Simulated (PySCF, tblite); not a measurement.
**C₇H₁₁GeN: geometry, infrared bands and NMR shifts**

What infrared bands and NMR shifts should C₇H₁₁GeN (`C#C[C@H]1[GeH2][CH2]N1CC=C`) show?

Computed with tblite 0.8.0 and PySCF 2.14.0, with density-fitted response routines of our own, on a single molecule in the gas phase. Atoms count from 0, in the outputs and in this text.

**1. The starting structure**

20 atoms, charge 0, multiplicity 1; geometry from: force field or distance geometry start.

Bonds of the start (Å): C0–C1 1.20, C1–C2 1.49, C2–Ge3 1.91, Ge3–C4 1.95, C4–N5 1.44, N5–C6 1.43, C6–C7 1.52, C7–C8 1.33, N5–C2 1.40, C0–H9 1.06, C2–H10 1.11, Ge3–H11 1.52, Ge3–H12 1.57, C4–H13 1.12, C4–H14 1.10, C6–H15 1.12, C6–H16 1.11, C7–H17 1.10, C8–H18 1.09, C8–H19 1.09.

**2. Relaxing the molecule with GFN2-xTB**

The job: settings as JSON, then the geometry in Å.

```
{"job": {"kind": "relax", "xc": "GFN2-xTB", "basis": "xTB"}, "charge": 0, "multiplicity": 1}
C     -2.154500     2.112000    -1.121500
C     -1.844700     1.205800    -0.401900
C     -1.462100     0.079800     0.492100
Ge    -1.949300    -1.607100    -0.269600
C     -0.099700    -1.624100     0.332000
N     -0.088400    -0.191900     0.423600
C      0.751900     0.489200    -0.516500
C      2.167900     0.128700    -0.099200
C      3.039900     1.073200     0.252500
H     -2.452000     2.899300    -1.766000
H     -1.919500     0.197000     1.498300
H     -2.191000    -1.713500    -1.765400
H     -2.896100    -2.482300     0.628800
H      0.608500    -2.056200    -0.416800
H     -0.007800    -2.165900     1.284800
H      0.585300     0.154700    -1.568600
H      0.678000     1.600700    -0.499200
H      2.420200    -0.937900    -0.113700
H      4.026600     0.717500     0.535900
H      2.781500     2.131700     0.268200
```

Command:

```sh
> OMP_NUM_THREADS=1 python probes_run.py task.json out
```

One launch serves the whole session: the jobs run in the order shown.

Log:

```text
step      E/eV     max force
  0    -687.30048    4.220
  1    -687.64825    2.758
  2    -687.61978    7.009
  3    -687.80113    0.823
  4    -687.83533    0.850
  5    -687.88656    0.485
  6    -687.92492    0.398
  7    -687.94083    0.296
  8    -687.95815    0.290
  9    -687.96732    0.251
 10    -687.97450    0.193
 11    -687.98064    0.187
 12    -687.98803    0.235
 13    -687.99487    0.194
 14    -687.99971    0.149
 15    -688.00240    0.112
 16    -688.00434    0.121
 17    -688.00623    0.125
 18    -688.00776    0.091
 19    -688.00887    0.081
 20    -688.00979    0.080
 21    -688.01084    0.076
 22    -688.01207    0.090
 23    -688.01322    0.074
 24    -688.01409    0.053
 25    -688.01479    0.070
 26    -688.01546    0.076
 27    -688.01613    0.067
 28    -688.01671    0.057
 29    -688.01711    0.050
 30    -688.01741    0.050
 31    -688.01767    0.046
 32    -688.01791    0.032
 33    -688.01816    0.040
 34    -688.01845    0.045
 35    -688.01884    0.069
 36    -688.01932    0.069
 37    -688.01982    0.046
 38    -688.02026    0.040
 39    -688.02061    0.039
 40    -688.02093    0.035
 41    -688.02121    0.043
 42    -688.02146    0.041
 43    -688.02167    0.035
 44    -688.02185    0.038
 45    -688.02205    0.032
 46    -688.02228    0.034
 47    -688.02257    0.050
 48    -688.02290    0.052
 49    -688.02328    0.049
 50    -688.02377    0.065
 51    -688.02451    0.096
 52    -688.02564    0.121
 53    -688.02697    0.109
 54    -688.02798    0.056
 55    -688.02851    0.047
 56    -688.02889    0.053
 57    -688.02946    0.081
 58    -688.03032    0.094
 59    -688.03135    0.093
 60    -688.03219    0.066
 61    -688.03286    0.065
 62    -688.03361    0.097
 63    -688.03469    0.130
 64    -688.03580    0.123
 65    -688.03761    0.104
 66    -688.03966    0.110
 67    -688.04111    0.113
 68    -688.04292    0.143
 69    -688.04466    0.112
 70    -688.04611    0.100
 71    -688.04706    0.113
 72    -688.04892    0.121
 73    -688.05210    0.206
 74    -688.05552    0.197
 75    -688.06170    0.245
 76    -688.06860    0.181
 77    -688.06739    0.496
 78    -688.07793    0.158
 79    -688.08279    0.146
 80    -688.09443    0.270
 81    -688.10170    0.220
 82    -688.10841    0.206
 83    -688.11586    0.306
 84    -688.12128    0.237
 85    -688.12771    0.147
 86    -688.13538    0.209
 87    -688.13980    0.159
 88    -688.14431    0.152
 89    -688.14834    0.134
 90    -688.15198    0.195
 91    -688.15500    0.139
 92    -688.15744    0.288
 93    -688.15949    0.143
 94    -688.16037    0.111
 95    -688.16142    0.082
 96    -688.16227    0.106
 97    -688.16311    0.107
 98    -688.16410    0.068
 99    -688.16495    0.073
100    -688.16606    0.065
101    -688.16726    0.081
102    -688.16851    0.090
103    -688.16976    0.073
104    -688.17128    0.119
105    -688.17322    0.134
106    -688.17562    0.120
107    -688.17807    0.122
108    -688.18024    0.106
109    -688.18191    0.087
110    -688.18320    0.081
111    -688.18421    0.115
112    -688.18534    0.073
113    -688.18650    0.075
114    -688.18761    0.105
115    -688.18879    0.094
116    -688.19006    0.091
117    -688.19100    0.073
118    -688.19167    0.052
119    -688.19219    0.044
120    -688.19268    0.043
121    -688.19311    0.044
122    -688.19346    0.046
123    -688.19373    0.043
124    -688.19393    0.037
125    -688.19412    0.041
126    -688.19433    0.039
127    -688.19456    0.040
128    -688.19482    0.040
129    -688.19511    0.040
130    -688.19543    0.031
131    -688.19576    0.046
132    -688.19605    0.047
133    -688.19631    0.035
134    -688.19659    0.039
135    -688.19692    0.042
136    -688.19728    0.043
137    -688.19759    0.046
138    -688.19781    0.031
139    -688.19798    0.023
140    -688.19812    0.025
141    -688.19826    0.025
142    -688.19840    0.026
143    -688.19854    0.026
144    -688.19872    0.029
145    -688.19894    0.030
146    -688.19916    0.029
147    -688.19934    0.026
148    -688.19947    0.024
149    -688.19959    0.025
150    -688.19971    0.022
151    -688.19986    0.029
152    -688.20005    0.035
153    -688.20028    0.036
154    -688.20052    0.026
155    -688.20073    0.033
156    -688.20091    0.032
157    -688.20110    0.030
158    -688.20135    0.033
159    -688.20161    0.029
160    -688.20183    0.030
161    -688.20202    0.030
162    -688.20223    0.032
163    -688.20252    0.048
164    -688.20289    0.049
165    -688.20330    0.047
166    -688.20368    0.055
167    -688.20403    0.059
168    -688.20440    0.057
169    -688.20477    0.054
170    -688.20513    0.047
171    -688.20542    0.039
172    -688.20569    0.038
173    -688.20593    0.039
174    -688.20624    0.036
175    -688.20655    0.042
176    -688.20686    0.042
177    -688.20712    0.044
178    -688.20730    0.028
179    -688.20743    0.036
180    -688.20756    0.030
181    -688.20775    0.040
182    -688.20800    0.047
183    -688.20830    0.055
184    -688.20868    0.052
185    -688.20912    0.054
186    -688.20962    0.073
187    -688.21023    0.090
188    -688.21117    0.114
189    -688.21232    0.180
190    -688.21464    0.127
191    -688.21760    0.147
192    -688.22311    0.149
193    -688.22494    0.311
194    -688.22029    0.559
195    -688.22736    0.397
196    -688.22601    0.422
197    -688.23204    0.123
198    -688.23367    0.190
199    -688.23653    0.293
200    -688.24099    0.177
201    -688.24386    0.241
202    -688.24695    0.114
203    -688.25095    0.176
204    -688.25310    0.110
205    -688.25462    0.083
206    -688.25569    0.118
207    -688.25683    0.109
208    -688.25775    0.078
209    -688.25832    0.076
210    -688.25876    0.049
211    -688.25918    0.039
212    -688.25943    0.056
213    -688.25965    0.033
214    -688.25983    0.044
215    -688.26005    0.033
216    -688.26031    0.058
217    -688.26059    0.041
218    -688.26092    0.049
219    -688.26129    0.050
220    -688.26157    0.051
221    -688.26178    0.036
222    -688.26190    0.029
223    -688.26199    0.020
224    -688.26206    0.016
225    -688.26210    0.013
226    -688.26213    0.012
227    -688.26216    0.011
228    -688.26218    0.012
229    -688.26220    0.007
```

Step by step: (not every step is listed) (the energy doesn't fall at every step)

```csv
step,energy from step 0 (eV),largest force (eV/Å)
0,0.0000,4.2196
1,-0.3478,2.7582
2,-0.3193,7.0092
3,-0.5006,0.8233
4,-0.5349,0.8504
5,-0.5861,0.4849
6,-0.6244,0.3976
7,-0.6404,0.2959
8,-0.6577,0.2904
29,-0.7166,0.0505
50,-0.7233,0.0645
71,-0.7466,0.1131
92,-0.8570,0.2882
113,-0.8860,0.0752
134,-0.8961,0.0394
155,-0.9003,0.0325
176,-0.9064,0.0421
197,-0.9316,0.1231
218,-0.9604,0.0489
224,-0.9616,0.0158
225,-0.9616,0.0130
226,-0.9616,0.0121
227,-0.9617,0.0110
228,-0.9617,0.0116
229,-0.9617,0.0067
```

Close pairs (by a distance rule), those that changed most:

| bond | before (Å) | after (Å) | change (Å) |
| --- | --- | --- | --- |
| C2–Ge3 | 1.914 | 2.013 | +0.099 |
| C2–N5 | 1.402 | 1.469 | +0.067 |
| Ge3–H12 | 1.571 | 1.508 | -0.064 |
| C1–C2 | 1.488 | 1.440 | -0.047 |
| Ge3–C4 | 1.945 | 1.982 | +0.037 |
| C4–N5 | 1.435 | 1.459 | +0.024 |
| C6–C7 | 1.520 | 1.497 | -0.023 |
| C4–H13 | 1.118 | 1.100 | -0.018 |

The end geometry stands in the next job.

**3. Harmonic vibrations with GFN2-xTB**

The job: settings as JSON, then the geometry in Å.

```
{"job": {"kind": "ir", "xc": "GFN2-xTB", "basis": "xTB"}, "charge": 0, "multiplicity": 1}
C     -2.136556     1.702540    -1.744581
C     -1.954238     1.011308    -0.781603
C     -1.648640     0.147876     0.329960
Ge    -1.968559    -1.799856    -0.063778
C     -0.083477    -1.343685    -0.472734
N     -0.234300    -0.228384     0.456464
C      0.737510     0.836075     0.320033
C      2.091345     0.349004     0.732915
C      3.186650     0.483650     0.010209
H     -2.326818     2.328180    -2.565580
H     -2.014995     0.592981     1.261130
H     -2.943316    -2.234768    -1.138697
H     -2.158646    -2.653867     1.163899
H      0.069463    -1.016504    -1.511337
H      0.744227    -1.994013    -0.187242
H      0.772450     1.232275    -0.709752
H      0.429463     1.650107     0.988038
H      2.115579    -0.148828     1.693048
H      4.143855     0.124217     0.348134
H      3.173855     0.972370    -0.950957
```

Log:

```text
mode    cm-1     km/mol
  1      56.3      0.13
  2      62.2      0.02
  3      84.8      0.81
  4     104.3      0.25
  5     126.4      0.47
  6     192.1      0.64
  7     297.1      3.11
  8     318.5      1.34
  9     330.3      6.17
 10     351.7      7.30
 11     398.8     22.02
 12     446.3     14.67
 13     496.1      7.60
 14     532.7     87.03
 15     554.5     11.99
 16     585.5    104.95
 17     605.6     16.55
 18     646.5      3.64
 19     681.3     34.52
 20     716.8     13.79
 21     779.7    232.72
 22     805.9     63.74
 23     871.0     20.62
 24     896.4     12.11
 25     929.5      1.24
 26     964.8     13.26
 27     997.9      3.84
 28    1024.4     19.06
 29    1041.1      7.14
 30    1092.5      8.55
 31    1124.3     22.02
 32    1137.0      4.56
 33    1166.6      5.02
 34    1193.8     16.24
 35    1245.5      5.74
 36    1253.7     15.82
 37    1270.7      3.81
 38    1326.3      6.98
 39    1417.3      0.53
 40    1458.7      0.46
 41    1466.0      1.07
 42    1719.9      8.76
 43    1859.3    332.63
 44    1968.4    528.59
 45    2258.3     17.94
 46    2823.5     45.89
 47    2834.7     85.38
 48    2889.9     45.74
 49    2917.9     41.37
 50    2959.5     44.66
 51    3064.3     25.63
 52    3094.4     27.07
 53    3121.9     54.32
 54    3384.9      1.66
```

Which atoms move in the most intense modes:

| cm⁻¹ | km/mol | atoms |
| --- | --- | --- |
| 533 | 87.0 | H11 47 %, H12 29 % |
| 586 | 105.0 | H9 41 %, C2 15 %, H12 13 % |
| 780 | 232.7 | H11 40 %, H12 33 % |
| 806 | 63.7 | H14 28 %, H12 19 %, H13 12 %, C4 12 % |
| 1859 | 332.6 | H11 73 %, H12 26 % |
| 1968 | 528.6 | H12 73 %, H11 26 % |
| 2835 | 85.4 | H13 89 % |
| 3122 | 54.3 | H18 68 %, H19 20 % |

**4. NMR shieldings: PBE0/pcSseg-1**

The job, as its differences from that of step 3:

```diff
@@ -1,2 +1,2 @@
-{"job": {"kind": "ir", "xc": "GFN2-xTB", "basis": "xTB"}, "charge": 0, "multiplicity": 1}
+{"job": {"kind": "nmr", "xc": "PBE0", "basis": "pcSseg-1"}, "charge": 0, "multiplicity": 1}
 C     -2.136556     1.702540    -1.744581
```

Method: GIAO PBE0/pcSseg-1 NMR shielding, non-relativistic, gas phase.

Log:

```text
coarse grid: 75992 points
cycle   1  E = -2403.9601389779  dE =  5.820e-01  |g| = 9.452e-01  |ddm| = 4.350e+00
cycle   2  E = -2403.9368623565  dE =  2.328e-02  |g| = 9.652e-01  |ddm| = 1.385e+00
cycle   3  E = -2404.0521831441  dE = -1.153e-01  |g| = 1.127e-01  |ddm| = 8.132e-01
cycle   4  E = -2404.0539604001  dE = -1.777e-03  |g| = 5.170e-02  |ddm| = 1.658e-01
cycle   5  E = -2404.0545681329  dE = -6.077e-04  |g| = 1.628e-02  |ddm| = 5.828e-02
cycle   6  E = -2404.0546222977  dE = -5.416e-05  |g| = 5.366e-03  |ddm| = 1.599e-02
cycle   7  E = -2404.0546287014  dE = -6.404e-06  |g| = 2.035e-03  |ddm| = 6.105e-03
final grid: 161584 points
cycle   8  E = -2404.0545840246  dE =  3.111e-06  |g| = 4.101e-03  |ddm| = 6.190e-03
cycle   9  E = -2404.0545684284  dE =  1.560e-05  |g| = 8.859e-03  |ddm| = 1.087e-02
cycle  10  E = -2404.0545882028  dE = -1.977e-05  |g| = 6.107e-04  |ddm| = 7.189e-03
cycle  11  E = -2404.0545882835  dE = -8.071e-08  |g| = 8.523e-05  |ddm| = 5.652e-04
cycle  12  E = -2404.0545882852  dE = -1.744e-09  |g| = 1.822e-05  |ddm| = 1.106e-04
cycle  13  E = -2404.0545882853  dE = -4.820e-11  |g| = 2.845e-06  |ddm| = 1.426e-05
converged SCF energy = -2404.0545882853

GIAO shielding tensors (ppm)
atom      isotropic    diamagn.    paramagn.     s11        s22        s33       span
  0 C      102.705     258.191    -155.486     31.257     47.828    229.030    197.773
  1 C      102.779     264.304    -161.525     -0.817     13.681    295.474    296.291
  2 C      132.050     241.812    -109.761    104.494    120.115    171.542     67.048
  3 Ge    1467.957    2757.641   -1289.684   1370.143   1495.967   1537.760    167.617
  4 C      136.751     248.369    -111.618    108.531    119.502    182.220     73.689
  5 N      215.651     324.884    -109.233    152.569    235.196    259.188    106.620
  6 C      121.837     246.143    -124.306    103.860    112.436    149.214     45.355
  7 C       39.681     254.835    -215.153    -79.245     46.072    152.217    231.461
  8 C       63.834     253.401    -189.567    -51.391     81.592    161.301    212.692
  9 H       29.541      34.462      -4.921     24.626     25.029     38.969     14.343
 10 H       27.566      28.547      -0.981     22.526     26.776     33.396     10.870
 11 H       26.900      28.669      -1.770     20.274     21.970     38.454     18.180
 12 H       26.888      29.628      -2.740     20.574     21.907     38.183     17.609
 13 H       28.533      31.051      -2.518     25.583     27.340     32.677      7.094
 14 H       28.483      31.188      -2.705     23.553     27.320     34.574     11.021
 15 H       28.558      33.032      -4.474     23.982     29.525     32.166      8.185
 16 H       28.385      30.954      -2.569     24.201     27.187     33.766      9.565
 17 H       25.491      31.450      -5.958     22.549     24.880     29.044      6.495
 18 H       26.381      27.944      -1.563     23.224     25.347     30.571      7.347
 19 H       26.140      31.512      -5.372     22.695     25.367     30.359      7.665
```

It took 49 s on 1 thread of Arm Neoverse V2, shared host; peak memory 1.1 GiB.

The references, computed at this level on geometries of the same kind, shield at (ppm): 1H TMS 31.72, 13C TMS 186.9, 15N NH3 267.7, 73Ge GeMe4 1331. Their shielding less the atom's gives the shift. The references are single molecules in the gas phase, so shifts against H2O, NH3, PH3, H3PO4 or CFCl3 are not on the usual liquid scales and can be off by tens of ppm.

```csv
atoms,environment,σ (ppm),δ (ppm)
C7,alkene CH,39.7,147.2
C8,terminal =CH2 carbon,63.8,123.1
C0,terminal alkyne carbon,102.7,84.2
C1,alkyne carbon,102.8,84.1
C6,allylic sp3 CH2 bonded to N,121.8,65.1
C2,propargylic sp3 CH bonded to Ge and N,132.1,54.9
C4,sp3 CH2 bonded to Ge and N,136.8,50.2
H17,hydrogen on an alkene CH,25.49,6.23
H19,hydrogen on a terminal =CH2 carbon,26.14,5.58
H18,hydrogen on a terminal =CH2 carbon,26.38,5.34
H12,"hydrogen on a germanium bonded to 2 C, in a 4-membered ring",26.89,4.83
H11,"hydrogen on a germanium bonded to 2 C, in a 4-membered ring",26.90,4.82
H10,hydrogen on a propargylic sp3 CH bonded to Ge and N,27.57,4.15
H16,hydrogen on an allylic sp3 CH2 bonded to N,28.38,3.33
H14,hydrogen on an sp3 CH2 bonded to Ge and N,28.48,3.23
H13,hydrogen on an sp3 CH2 bonded to Ge and N,28.53,3.18
H15,hydrogen on an allylic sp3 CH2 bonded to N,28.56,3.16
H9,hydrogen on a terminal alkyne carbon,29.54,2.18
Ge3,"germanium bonded to 2 C, 2 H, in a 4-membered ring",1468,-137
N5,amine nitrogen,215.7,52.1
```

Charges from the same density, by scheme (e):

```
atoms  Mulliken    IAO  Hirshfeld  ESP fit
   C0     -0.40  -0.26      -0.12    -0.49
   C1      0.32  -0.05      -0.05     0.10
   C2     -0.26  -0.25      -0.06    -0.24
  Ge3      0.46   0.64       0.35     0.37
   C4     -0.19  -0.39      -0.12    -0.39
   N5     -0.61  -0.25      -0.10    -0.19
   C6      0.06  -0.16      -0.03    -0.23
   C7     -0.24  -0.13      -0.04    -0.04
   C8     -0.14  -0.32      -0.10    -0.48
```

Mayer bond orders: C0–C1 2.52, C1–C2 0.91, C2–Ge3 0.85, Ge3–C4 0.93, C4–N5 0.91, N5–C6 0.93, C6–C7 1.04, C7–C8 1.97, N5–C2 0.92.

Ring of atoms C2, Ge3, C4, N5: NICS(0) -4.2, NICS(1) -1.9, NICS(1)zz 3.0 ppm (means of both faces).

**5. Results**

```
                                 quantity                                                                 value
strongest single infrared mode (GFN2-xTB)                                                 1968 cm⁻¹, 529 km/mol
             zero-point energy (GFN2-xTB)                                                         94.3 kcal/mol
   13C shifts against TMS (PBE0/pcSseg-1)                        147.2, 123.1, 84.2, 84.1, 65.1, 54.9, 50.2 ppm
    1H shifts against TMS (PBE0/pcSseg-1)  6.23, 5.58, 5.34, 4.83, 4.82, 4.15, 3.33, 3.23, 3.18, 3.16, 2.18 ppm
73Ge shifts against GeMe4 (PBE0/pcSseg-1)                                                              -137 ppm
   15N shifts against NH3 (PBE0/pcSseg-1)                                                              52.1 ppm
```

In words: Relaxing lowered the energy by 0.962 eV in 229 steps; the close pair that moved most is C2–Ge3, from 1.914 to 2.013 Å. All 54 modes are real, so the xTB geometry is a minimum. The strongest single mode, at 1968 cm⁻¹, moves mainly H12. GFN2-xTB is a fitted tight-binding method: band positions and strengths are rough. Its intensities can rank the bands wrongly. The most deshielded carbon is C7 (alkene CH), at 147.2 ppm: the olefinic region. H17 (hydrogen on an alkene CH) lies farthest downfield among hydrogen, at 6.23 ppm; olefinic region. At PBE0/pcSseg-1: The widest tensor belongs to C1: span 296 ppm, with a paramagnetic part of -162 ppm. Spin-orbit coupling is left out, which matters for shieldings and couplings at and beside the heavy atoms.
